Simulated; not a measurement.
I need a rigid torsion scan of C₂H₇BPSi, SMILES C=C[B]P[SiH3]. Use the program, Python API. Settings (for the species named): B3LYP, 6-31G* basis, multiplicity 2.

```xyz
12

C    -2.4944    1.4477    0.2479
C    -1.8581    0.2756    0.2265
B    -0.2973    0.2023    0.3083
P     0.5978   -1.5057    0.2741
Si    2.5876   -0.6199   -0.0863
H    -1.9502    2.3854    0.3229
H    -3.5776    1.4761    0.1896
H    -2.4281   -0.6450    0.1504
H     0.3277   -1.7419   -1.1336
H     3.0466    0.0649    1.1314
H     3.5386   -1.6846   -0.4381
H     2.5075    0.3453   -1.1931
```

`c2h7bpsi_torsion.py`
```python
"""Rigid torsion scan of C2H7BPSi."""

import dft as az
from ase import Atoms

BASIS = "6-31G*"
FUNCTIONAL = "b3lyp"
FMAX = 0.02

atoms = Atoms(["C", "C", "B", "P", "Si", "H", "H", "H", "H", "H", "H", "H"], positions=[
    (-2.4944, 1.4477, 0.2479),
    (-1.8581, 0.2756, 0.2265),
    (-0.2973, 0.2023, 0.3083),
    (0.5978, -1.5057, 0.2741),
    (2.5876, -0.6199, -0.0863),
    (-1.9502, 2.3854, 0.3229),
    (-3.5776, 1.4761, 0.1896),
    (-2.4281, -0.645, 0.1504),
    (0.3277, -1.7419, -1.1336),
    (3.0466, 0.0649, 1.1314),
    (3.5386, -1.6846, -0.4381),
    (2.5075, 0.3453, -1.1931),
])

# relax first, so that the scan starts from a minimum
first = (
    az.Crystal.molecule_from_ase(atoms).calculation()
    .basis(gaussian=BASIS)
    .functional(FUNCTIONAL)
    .spin("collinear", total=1)
    .relax(force_tolerance=FMAX, max_steps=80)
)
atoms.positions = first.run().report["positions_ang"]

start = atoms.get_dihedral(2, 3, 4, 9)
energies = {}
for turn in range(0, 121, 15):
    turned = atoms.copy()
    turned.set_dihedral(2, 3, 4, 9, start + turn, indices=[4, 9, 10, 11])
    calc = (
        az.Crystal.molecule_from_ase(turned).calculation()
        .basis(gaussian=BASIS)
        .functional(FUNCTIONAL)
        .spin("collinear", total=1)
    )
    energies[round((start + turn) % 360)] = calc.run().report["free_energy_ev"]
floor = min(energies.values())
print("dihedral B2-P3-Si4-H9 (deg)   E - E(min) (kcal/mol)")
for angle, e in sorted(energies.items()):
    print(f"{angle:8d} {23.060548 * (e - floor):14.3f}  " + "#" * int(30 * (e - floor) / max(max(energies.values()) - floor, 1e-9)))
```

Output of `python c2h7bpsi_torsion.py`:
```text
dihedral B2-P3-Si4-H9 (deg)   E - E(min) (kcal/mol)
      70          0.000
      85          0.193  ###
     100          0.647  #############
     115          1.143  #######################
     130          1.458  #############################
     145          1.472  ##############################
     160          1.243  #########################
     175          0.965  ###################
     190          0.844  #################
```

Reading the output:
- The scan is rigid and the energies are electronic, in a modest basis. With rigid groups the curve can differ much from the relaxed path, the start wasn't checked as a minimum of this torsion, and equivalent turns needn't return to the same energy.
- The species is open-shell (spin multiplicity 2).
- b3lyp holds the VWN-RPA fit, as in Gaussian; the form of ORCA and Turbomole is b3lyp5.
- It ran for 6.2 min on 1 thread of Arm Neoverse V2, with other jobs on the host, peak memory 0.37 GiB.
